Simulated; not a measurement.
**Se3O2: a trial structure relaxed**

Aim: relax Se3O2 from this start, anti-corundum type (R-3c, No. 167), and see where it ends.

Program: an electronic-structure code. Level of theory: DFT PBE, scalar-relativistic, plane waves, PAW. These are calculated values, not measurements.

1 further run of the same task is left out (set aside as unsound or not needed).

### 1 The starting structure

The structure is trigonal, space group R-3c (No. 167). Conventional cell: a = 6.227 Å, b = 6.227 Å, c = 17.002 Å, α = 90.00°, β = 90.00°, γ = 120.00°. Se (site symmetry 2) has 4 O at 2.43 to 2.58 Å as nearest neighbours. O (site symmetry 3) has 6 Se at 2.43 to 2.58 Å as nearest neighbours.

Coordinates:

```cif
data_structure
_symmetry_space_group_name_H-M 'P 1'
_symmetry_Int_Tables_number 1
_cell_length_a 6.7114
_cell_length_b 6.7114
_cell_length_c 6.7114
_cell_angle_alpha 55.281
_cell_angle_beta 55.281
_cell_angle_gamma 55.281
_cell_volume 190.32
loop_
_atom_site_label
_atom_site_type_symbol
_atom_site_fract_x
_atom_site_fract_y
_atom_site_fract_z
_atom_site_occupancy
Se1 Se 0.05625 0.44375 0.75000 1
Se2 Se 0.75000 0.05625 0.44375 1
Se3 Se 0.44375 0.75000 0.05625 1
Se4 Se 0.94375 0.55625 0.25000 1
Se5 Se 0.25000 0.94375 0.55625 1
Se6 Se 0.55625 0.25000 0.94375 1
O1 O 0.85218 0.85218 0.85218 1
O2 O 0.64782 0.64782 0.64782 1
O3 O 0.14782 0.14782 0.14782 1
O4 O 0.35218 0.35218 0.35218 1
```

### 2 A first look at the start

input.yaml reads:

```yaml
crystal:
  lattice:
    - [3.113572428, 1.7976218794, 5.667169386]
    - [-3.113572428, 1.7976218794, 5.667169386]
    - [0.0, -3.595243759, 5.667169386]
  atoms:
    - { symbol: Se, position: [0.05625, 0.44375, 0.75] }
    - { symbol: Se, position: [0.75, 0.05625, 0.44375] }
    - { symbol: Se, position: [0.44375, 0.75, 0.05625] }
    - { symbol: Se, position: [0.94375, 0.55625, 0.25] }
    - { symbol: Se, position: [0.25, 0.94375, 0.55625] }
    - { symbol: Se, position: [0.55625, 0.25, 0.94375] }
    - { symbol: O, position: [0.85218, 0.85218, 0.85218] }
    - { symbol: O, position: [0.64782, 0.64782, 0.64782] }
    - { symbol: O, position: [0.14782, 0.14782, 0.14782] }
    - { symbol: O, position: [0.35218, 0.35218, 0.35218] }
basis:
  ecutwfc: 420
kpoints:
  mp_grid: { grid: [6, 6, 6] }
hamiltonian:
  xc: pbe
scf:
  occupations: { method: gaussian, width: 0.1 }
  lower_state_search: "off"
output:
  forces: true
  stress: true
  eigenvalues: true
```

Command:

```sh
> dft run input.yaml --threads 1 --pin off --max-ram 2560MiB --backend cpu --events-out ev --progress --plain --runs-dir out
```

Standard output, cut to the lines that bear on the results:

```text
[...]
SCF converged after 6 iterations
Free energy (F): -35065.893960 eV
[...]
E sigma→0 (E₀):  -35065.872831 eV
Entropy (-TS):   -0.042258 eV (-4.226 meV/atom)
Fermi energy:    7.004325 eV
[...]
--- Forces (eV/Å), atoms counted from 1 ---
  atom   1  Se     0.45003156    -0.00000000     0.00000000
  atom   2  Se    -0.22501578     0.38973877     0.00000000
  atom   3  Se    -0.22501578    -0.38973877    -0.00000000
  atom   4  Se    -0.45003156     0.00000000    -0.00000000
  atom   5  Se     0.22501578    -0.38973877    -0.00000000
  atom   6  Se     0.22501578     0.38973877     0.00000000
  atom   7  O      0.00000000    -0.00000000     0.76048256
  atom   8  O      0.00000000     0.00000000    -0.76048256
[...]
--- Stress (GPa, compression-positive) ---
      -11.692463      -0.000000       0.000000
       -0.000000     -11.692463      -0.000000
        0.000000      -0.000000      -3.714667
  P = ⅓ Tr σ = -9.0332 GPa (-90.332 kbar)
--- Band table (eV; the first three rows and the last of 32) ---
[...]
```

It took 24 s on 1 thread of Arm Neoverse V1, shared host; peak memory 0.61 GiB.

From the probe: pressure -9.0 GPa, largest force 0.76 eV/Å, gap on this mesh none (metal). With stress or forces this large, a rough relaxation on a coarse mesh goes ahead of the careful one.

### 3 Coarse relaxation

input.yaml: that of step 2 with these lines changed.

```diff
@@ -19,3 +19,3 @@
 kpoints:
-  mp_grid: { grid: [6, 6, 6] }
+  mp_grid: { grid: [3, 3, 3] }
 hamiltonian:
@@ -29 +29,6 @@
   eigenvalues: true
+relax:
+  adjacent_minimum: "off"
+  f_tol: 0.04
+  max_steps: 70
+  cell: { stress_tol: 0.4 }
```

Command:

```sh
> dft run input.yaml --threads 1 --pin off --max-ram 2560MiB --backend cpu --events-out ev --progress --plain --runs-dir out
```

Standard output:

```text
Warning: RAYON_NUM_THREADS=1 ignored (pool sized by the plan → 1); use --threads N
Engine: dft, aarch64-unknown-linux-gnu
Pseudopotentials: kind: paw
Pseudopotential: Se, paw, valence charge 16, recommended cutoff 420 eV (normal), Se.paw
Pseudopotential: O, paw, valence charge 6, recommended cutoff 420 eV (normal), O.paw
Functional definition: PBE
  parameter kappa = 0.804
  parameter beta = 0.06672455060314922
  exchange = pbe_x(kappa = kappa, mu = beta*pi^2/3)
  correlation = pbe_c(beta = beta)
Crystal: 10 atoms, lattice volume = 190.316 Å³
Basis set: ecut = 420 eV, 3757 PW (Γ), exchange–correlation on 90×90×90 points (8 copies of the dense FFT grid, shifted against one another)
Bands: 72, of which v1, the nominal top of the filled ones, is band 60 counted from 1 (59 counted from 0)
Symmetry: 12 space group operations
Space group: R-3c (ITA 167), of the structure as read, at distance tolerance 5.8e-5 Å
k-points: 6 of 27
Non-local potential: Se, projectors of the file, l = 0: 2, l = 1: 2, l = 2: 3, l = 3: 1
Non-local potential: O, projectors of the file, l = 0: 2, l = 1: 2, l = 2: 1
PAW form: soft (Blöchl's): semilocal exchange-correlation on the pseudo side does not see the compensation charge
PAW one-centre angular grid: Se, 590 points (default); XC on 64 Gauss nodes
PAW one-centre angular grid: O, 110 points (default); XC on 64 Gauss nodes
Initial density: superposition of atomic densities (neutral atoms: chi_scale 0, normalization atom), corrected by the library's trained network
Initial wavefunctions: pseudopotential atomic-orbital guess
Functional: x = pbe(κ = 0.804, μ = 0.2195149727645171), c = pbe(β = 0.06672455060314922)
SCF iter   1: F=—  HF=-35065.891896 eV  |F-HF|=—  |Δ(HF+E_count)|=         —  Δρ=6.18e-3  dr2=6.01e-2  ethr=1.77e-3  ⟨swp⟩=6.7  Hψ=1533  notcnv=0
preconditioner: auto → LDOS  [metal: Δε(μ)=0.090 eV  Ē_g=8.969 eV  σ=0.100 eV  W_gap=0.45  n_scr=58 (ndim 8)  ℏωp=20.8 eV  f_vac=0.022  D(μ)=9.09/eV (n_scr^D=70)  β→1.0]
SCF iter   2: F=—  HF=-35065.878440 eV  |F-HF|=—  |Δ(HF+E_count)|=   1.35e-2  Δρ=2.79e-3  dr2=1.04e-2  ethr=5.01e-5  ⟨swp⟩=2.0  Hψ=656  notcnv=0  defer=11
SCF iter   3: F=—  HF=-35065.876295 eV  |F-HF|=—  |Δ(HF+E_count)|=   2.15e-3  Δρ=3.76e-4  dr2=2.90e-4  ethr=8.70e-6  ⟨swp⟩=2.0  Hψ=576  notcnv=0  defer=11
SCF iter   4: F=—  HF=-35065.876349 eV  |F-HF|=—  |Δ(HF+E_count)|=   5.40e-5  Δρ=1.19e-4  dr2=2.77e-5  ethr=2.42e-7  ⟨swp⟩=2.0  Hψ=576  notcnv=0  defer=11
SCF iter   5: F=—  HF=-35065.876368 eV  |F-HF|=—  |Δ(HF+E_count)|=   1.85e-5  Δρ=2.52e-5  dr2=1.31e-6  ethr=2.31e-8  ⟨swp⟩=2.2  Hψ=727  notcnv=0  defer=11
SCF iter   6: F=-35065.876368 eV  HF=-35065.876368 eV  |F-HF|=4.28e-8  |Δ(HF+E_count)|=   3.94e-7  Δρ=7.19e-6  dr2=7.89e-8  ethr=8.33e-11  ⟨swp⟩=8.3  Hψ=1864  notcnv=0
SCF 1 converged in 6 iterations: F = -35065.876368 eV  dr2 = 7.89e-8
relax step   1: F+E_penalty+E_count = -35065.87636838 eV  Δ(F+E_penalty+E_count) = +0.000e0 eV  max|allowed force component| = 7.106e-1 eV/Å  Δτ_max = 0.0000 Å  P = -9.083 GPa  Ω = 190.316 Å³  (6 SCF iters, dr2 threshold 1.00e-7 eV, accepted)
[... from here on, the SCF cycles and remarks between the steps are left out ...]
relax step   2: F+E_penalty+E_count = -35067.21368802 eV  Δ(F+E_penalty+E_count) = -1.337e0 eV  max|allowed force component| = 8.960e-1 eV/Å  Δτ_max = 0.0516 Å  P = -3.018 GPa  Ω = 170.789 Å³  energy of the carried Pulay correction = +3.372e-2 eV  (6 SCF iters, dr2 threshold 1.00e-6 eV, accepted)
relax step   3: F+E_penalty+E_count = -35068.42281889 eV  Δ(F+E_penalty+E_count) = -1.209e0 eV  max|allowed force component| = 6.469e-1 eV/Å  Δτ_max = 0.0998 Å  P = +4.077 GPa  Ω = 158.521 Å³  energy of the carried Pulay correction = +5.685e-2 eV  (7 SCF iters, dr2 threshold 1.00e-6 eV, accepted)
relax step   4: F+E_penalty+E_count = -35068.95914738 eV  Δ(F+E_penalty+E_count) = -5.363e-1 eV  max|allowed force component| = 2.968e-1 eV/Å  Δτ_max = 0.0853 Å  P = +5.979 GPa  Ω = 159.407 Å³  energy of the carried Pulay correction = +5.512e-2 eV  (7 SCF iters, dr2 threshold 1.00e-6 eV, accepted)
relax step   5: F+E_penalty+E_count = -35069.35931787 eV  Δ(F+E_penalty+E_count) = -4.002e-1 eV  max|allowed force component| = 3.647e-1 eV/Å  Δτ_max = 0.0288 Å  P = +1.653 GPa  Ω = 167.390 Å³  energy of the carried Pulay correction = +3.997e-2 eV  (6 SCF iters, dr2 threshold 1.00e-6 eV, accepted)
relax step   6: F+E_penalty+E_count = -35069.76280148 eV  Δ(F+E_penalty+E_count) = -4.035e-1 eV  max|allowed force component| = 3.963e-1 eV/Å  Δτ_max = 0.0754 Å  P = +0.226 GPa  Ω = 169.894 Å³  energy of the carried Pulay correction = +3.536e-2 eV  (6 SCF iters, dr2 threshold 1.00e-6 eV, accepted)
relax step   7: F+E_penalty+E_count = -35070.05401335 eV  Δ(F+E_penalty+E_count) = -2.912e-1 eV  max|allowed force component| = 1.404e-1 eV/Å  Δτ_max = 0.1007 Å  P = +0.670 GPa  Ω = 169.289 Å³  energy of the carried Pulay correction = +3.646e-2 eV  (7 SCF iters, dr2 threshold 1.00e-6 eV, accepted)
relax step   8: F+E_penalty+E_count = -35070.07751374 eV  Δ(F+E_penalty+E_count) = -2.350e-2 eV  max|allowed force component| = 1.370e-1 eV/Å  Δτ_max = 0.0413 Å  P = -0.744 GPa  Ω = 169.385 Å³  energy of the carried Pulay correction = +3.629e-2 eV  (7 SCF iters, dr2 threshold 1.00e-6 eV, accepted)
relax step   9: F+E_penalty+E_count = -35070.09133347 eV  Δ(F+E_penalty+E_count) = -1.382e-2 eV  max|allowed force component| = 3.281e-2 eV/Å  Δτ_max = 0.0120 Å  P = +0.066 GPa  Ω = 168.067 Å³  energy of the carried Pulay correction = +3.872e-2 eV  (6 SCF iters, dr2 threshold 1.00e-6 eV, accepted)
relax step  10: F+E_penalty+E_count = -35070.44795712 eV  Δ(F+E_penalty+E_count) = -3.566e-1 eV  max|allowed force component| = 7.062e-2 eV/Å  Δτ_max = 0.0000 Å  P = +2.029 GPa  Ω = 168.067 Å³  stress off target by 5.89e0 GPa  SCF on the basis re-selected at this cell (its energy is not comparable with the rows above)  (7 SCF iters)
relax step  11: F+E_penalty+E_count = -35070.61045684 eV  Δ(F+E_penalty+E_count) = -1.625e-1 eV  max|allowed force component| = 2.273e-1 eV/Å  Δτ_max = 0.0214 Å  P = +2.252 GPa  Ω = 168.471 Å³  energy of the carried Pulay correction = -2.062e-3 eV  (7 SCF iters, dr2 threshold 1.00e-6 eV, accepted)
relax step  12: F+E_penalty+E_count = -35070.75667597 eV  Δ(F+E_penalty+E_count) = -1.462e-1 eV  max|allowed force component| = 1.517e-1 eV/Å  Δτ_max = 0.0344 Å  P = +0.740 GPa  Ω = 174.871 Å³  energy of the carried Pulay correction = -1.446e-2 eV  (7 SCF iters, dr2 threshold 1.00e-6 eV, accepted)
relax step  13: F+E_penalty+E_count = -35070.80807198 eV  Δ(F+E_penalty+E_count) = -5.140e-2 eV  max|allowed force component| = 1.841e-2 eV/Å  Δτ_max = 0.0360 Å  P = +0.201 GPa  Ω = 180.349 Å³  energy of the carried Pulay correction = -2.497e-2 eV  (7 SCF iters, dr2 threshold 1.00e-6 eV, accepted)
relax step  14: F+E_penalty+E_count = -35070.80661415 eV  Δ(F+E_penalty+E_count) = +1.458e-3 eV  max|allowed force component| = 1.052e-2 eV/Å  Δτ_max = 0.0073 Å  P = -0.154 GPa  Ω = 182.129 Å³  energy of the carried Pulay correction = -2.823e-2 eV  (6 SCF iters, dr2 threshold 4.81e-7 eV, accepted)
relax step  15: F+E_penalty+E_count = -35070.92207146 eV  Δ(F+E_penalty+E_count) = -1.155e-1 eV  max|allowed force component| = 1.500e-2 eV/Å  Δτ_max = 0.0000 Å  P = +0.602 GPa  Ω = 182.129 Å³  stress off target by 1.66e0 GPa  SCF on the basis re-selected at this cell (its energy is not comparable with the rows above)  (7 SCF iters)
relax step  16: F+E_penalty+E_count = -35070.96035727 eV  Δ(F+E_penalty+E_count) = -3.829e-2 eV  max|allowed force component| = 4.560e-3 eV/Å  Δτ_max = 0.0185 Å  P = +0.691 GPa  Ω = 186.126 Å³  energy of the carried Pulay correction = -7.765e-3 eV  (7 SCF iters, dr2 threshold 1.00e-6 eV, accepted)
relax step  17: F+E_penalty+E_count = -35070.96226866 eV  Δ(F+E_penalty+E_count) = -1.911e-3 eV  max|allowed force component| = 8.628e-3 eV/Å  Δτ_max = 0.0290 Å  P = -0.155 GPa  Ω = 193.437 Å³  energy of the carried Pulay correction = -2.495e-2 eV  (6 SCF iters, dr2 threshold 1.00e-6 eV, accepted)
relax step  18: F+E_penalty+E_count = -35071.00114689 eV  Δ(F+E_penalty+E_count) = -3.888e-2 eV  max|allowed force component| = 1.028e-2 eV/Å  Δτ_max = 0.0000 Å  P = -0.037 GPa  Ω = 193.437 Å³  stress off target by 4.19e-1 GPa  SCF on the basis re-selected at this cell (its energy is not comparable with the rows above)  (7 SCF iters)
relax step  19: F+E_penalty+E_count = -35071.00414169 eV  Δ(F+E_penalty+E_count) = -2.995e-3 eV  max|allowed force component| = 4.881e-2 eV/Å  Δτ_max = 0.0149 Å  P = +0.358 GPa  Ω = 195.999 Å³  energy of the carried Pulay correction = -4.605e-3 eV  (6 SCF iters, dr2 threshold 4.39e-7 eV, accepted)
relax step  20: F+E_penalty+E_count = -35071.00175422 eV  Δ(F+E_penalty+E_count) = +2.387e-3 eV  max|allowed force component| = 1.325e-2 eV/Å  Δτ_max = 0.0038 Å  P = -0.050 GPa  Ω = 198.169 Å³  energy of the carried Pulay correction = -8.687e-3 eV  (6 SCF iters, dr2 threshold 1.49e-7 eV, accepted)
relax step  21: F+E_penalty+E_count = -35071.01323140 eV  Δ(F+E_penalty+E_count) = -1.148e-2 eV  max|allowed force component| = 1.385e-2 eV/Å  Δτ_max = 0.0000 Å  P = -0.017 GPa  Ω = 198.169 Å³  stress off target by 8.55e-2 GPa  SCF on the basis re-selected at this cell (its energy is not comparable with the rows above)  (6 SCF iters)
basis re-selected at this cell: Δ(F+E_penalty+E_count) = -1.148e-2 eV, ΔP = +0.032 GPa vs the last step (what re-selecting the basis moved, of the pressure what is left beyond the Pulay correction that the steps carried, after the strain that the cell walked since its last selection, with what the two solves' SCF thresholds leave and, on support functions, any second-order correction that the steps lacked; it is no measure of the basis error at this ecutwfc). The dense FFT grid was sized anew with the basis: this SCF ran on 64×64×64 points, the steps before it on 60×60×60, so part of this shift can come from that change (see relax.cell in the input reference). This SCF's stress stands 8.55e-2 GPa from its target on what of the cell is left free (relax.cell.stress_tol is 4.00e-1 GPa) and its largest allowed force component is 1.38e-2 eV/Å (relax.f_tol is 4.00e-2 eV/Å): within both
SCF converged after 6 iterations
Free energy (F): -35071.013231 eV
Harris-Foulkes:  -35071.013231 eV  (|F-HF|=5.84e-9)
Internal energy: -35071.013231 eV  (E = F + TS)
E sigma→0 (E₀):  -35071.013231 eV
Fermi energy:    6.480181 eV
--- Per-component energies (eV) ---
  E_band       = -2584.366373
  E_kinetic    = 1379.558040
  E_local      = -17618.868656  (includes V_loc(G=0)·N_el)
  E_nonlocal   = -3363.804343
  E_hartree    = 8406.650544
  E_xc         = -909.908692
  E_vxc        = -951.310809  (∫ρ·V_xc dr)
  E_paw        = -12104.685377  (= ΣΔE_a)
  E_vpaw       = 1156.747309  (= ΣTr[D̂ρ^β])
  E_aug_tail   = 0.005720  (compensation charges beyond the density's cutoff)
  E_ewald      = -10859.960467
  E_smearing   = -0.000000  (= −TS)
  E_closure    = -0.000000  (closes the sum)
  Σ components = -35071.013231   (vs F -35071.013231, Δ=0.00e0)
--- Forces (eV/Å), atoms counted from 1 ---
  atom   1  Se    -0.00858724    -0.00000000     0.00000000
  atom   2  Se     0.00429362    -0.00743677    -0.00000000
  atom   3  Se     0.00429362     0.00743677     0.00000000
  atom   4  Se     0.00858724     0.00000000     0.00000000
  atom   5  Se    -0.00429362     0.00743677     0.00000000
  atom   6  Se    -0.00429362    -0.00743677    -0.00000000
  atom   7  O     -0.00000000    -0.00000000     0.01384906
  atom   8  O      0.00000000     0.00000000    -0.01384906
  atom   9  O      0.00000000     0.00000000    -0.01384906
  atom  10  O      0.00000000    -0.00000000     0.01384906
  max |Σ_I F_I| component: 1.16e-17 eV/Å
--- Stress (GPa, compression-positive) ---
       -0.068739      -0.000000       0.000000
       -0.000000      -0.068739      -0.000000
        0.000000      -0.000000       0.085457
  P = ⅓ Tr σ = -0.0173 GPa (-0.173 kbar)
--- Band table (eV; the first three rows and the last of 6) ---
  k-point 0: bands = ["-42.5065", "-42.5065", "-42.5031", "-42.5031", "-42.5031", "-42.5031", "-42.4902", "-42.4902", "-42.4902", "-42.4902", "-42.4883", "-42.4883", "-42.2962", "-42.2962", "-42.2902", "-42.2902", "-42.2902", "-42.2902", "-42.2232", "-42.2232", "-42.2232", "-42.2232", "-42.2185", "-42.2184", "-42.1743", "-42.1743", "-42.1673", "-42.1673", "-42.1673", "-42.1673", "-12.5069", "-12.3588", "-11.4889", "-11.3842", "-7.5314", "-7.3438", "-5.6508", "-5.6508", "-5.6235", "-5.6235", "0.1954", "0.1954", "0.3624", "0.3624", "0.6200", "1.0838", "1.5021", "2.2188", "3.1231", "3.1231", "3.2878", "3.2878", "3.3078", "3.8062", "5.0501", "5.0501", "5.3889", "5.5235", "5.5235", "5.7573", "8.1513", "8.2728", "8.2728", "8.6793", "8.6793", "9.1274", "9.8776", "9.8776", "9.9489", "9.9489", "12.6255", "14.7618"]
[... 3 lines left out ...]
--- Relaxed structure (17 steps of the walk, 17 accepted, 4 SCFs on fresh bases) ---
  F+E_penalty+E_count = -35071.01323140 eV   max|allowed force component| = 1.385e-2 eV/Å   (the final SCF, on the basis selected at the relaxed cell)
  cell:  # Å, volume = 198.1693 Å³
    - [2.559746586094191, 1.4778703804873534, 8.730754665237741]
    - [-2.559746586094191, 1.4778703804873534, 8.730754665237741]
    - [8.259069819132066e-33, -2.9557407611287667, 8.730754665211665]
  atoms:
    - { symbol: Se, position: [0.04763792787561111, 0.45236207212438917, 0.7500000000000002] }
    - { symbol: Se, position: [0.7500000000000002, 0.047637927875611, 0.45236207212438906] }
    - { symbol: Se, position: [0.4523620721243893, 0.7500000000000001, 0.04763792787561105] }
    - { symbol: Se, position: [0.9523620721243891, 0.5476379278756109, 0.24999999999999994] }
    - { symbol: Se, position: [0.25000000000000006, 0.9523620721243893, 0.5476379278756112] }
    - { symbol: Se, position: [0.5476379278756109, 0.25, 0.952362072124389] }
    - { symbol: O, position: [0.8706595108967736, 0.8706595108967736, 0.8706595108967734] }
    - { symbol: O, position: [0.6293404891032268, 0.6293404891032268, 0.6293404891032268] }
    - { symbol: O, position: [0.12934048910322676, 0.12934048910322676, 0.12934048910322674] }
    - { symbol: O, position: [0.37065951089677335, 0.37065951089677335, 0.37065951089677335] }
```

It took 2.4 min on 1 thread of Arm Neoverse V1, shared host; peak memory 0.58 GiB.

Relaxation path:

```csv
step,E - E(step 1) (eV/cell),largest force component (eV/Å),pressure (GPa),volume (Å³)
1,0.0000,0.7106,-9.08,190.32
2,-1.3373,0.8960,-3.02,170.79
3,-2.5465,0.6469,4.08,158.52
4,-3.0828,0.2968,5.98,159.41
5,-3.4830,0.3647,1.65,167.39
6,-3.8864,0.3963,0.23,169.89
7,-4.1776,0.1404,0.67,169.29
8,-4.2011,0.1370,-0.74,169.38
9,-4.2150,0.0328,0.07,168.07
10,-4.5716,0.0706,2.03,168.07
11,-4.7341,0.2273,2.25,168.47
12,-4.8803,0.1517,0.74,174.87
13,-4.9317,0.0184,0.20,180.35
14,-4.9302,0.0105,-0.15,182.13
15,-5.0457,0.0150,0.60,182.13
16,-5.0840,0.0046,0.69,186.13
17,-5.0859,0.0086,-0.16,193.44
18,-5.1248,0.0103,-0.04,193.44
19,-5.1278,0.0488,0.36,196.00
20,-5.1254,0.0132,-0.05,198.17
21,-5.1369,0.0138,-0.02,198.17
```

Step 1 is the start. Steps 10, 15, 18, 21 each repeat the geometry before them on a plane-wave basis chosen anew, so the energy can jump there without any move. The walk judges its steps with a correction for the finite basis (Pulay term) that this column leaves out, so accepted steps can climb here and lower ones be refused.

Lengths and angles in the start's conventional setting:

|  | before | after | change |
| --- | --- | --- | --- |
| a (Å) | 6.227 | 5.119 | -17.8 % |
| b (Å) | 6.227 | 5.119 | -17.8 % |
| c (Å) | 17.002 | 26.192 | +54.1 % |
| volume (Å³/atom) | 19.03 | 19.82 | +4.1 % |
| shortest distance (Å) | 2.427 | 2.170 | -10.6 % |
| space group (0.01 Å) | R-3c | R-3c | same |

Forces and stress were held to the start's 12 operations: a distortion of lower symmetry was not tested.

(Continued in part 2 of 3.)
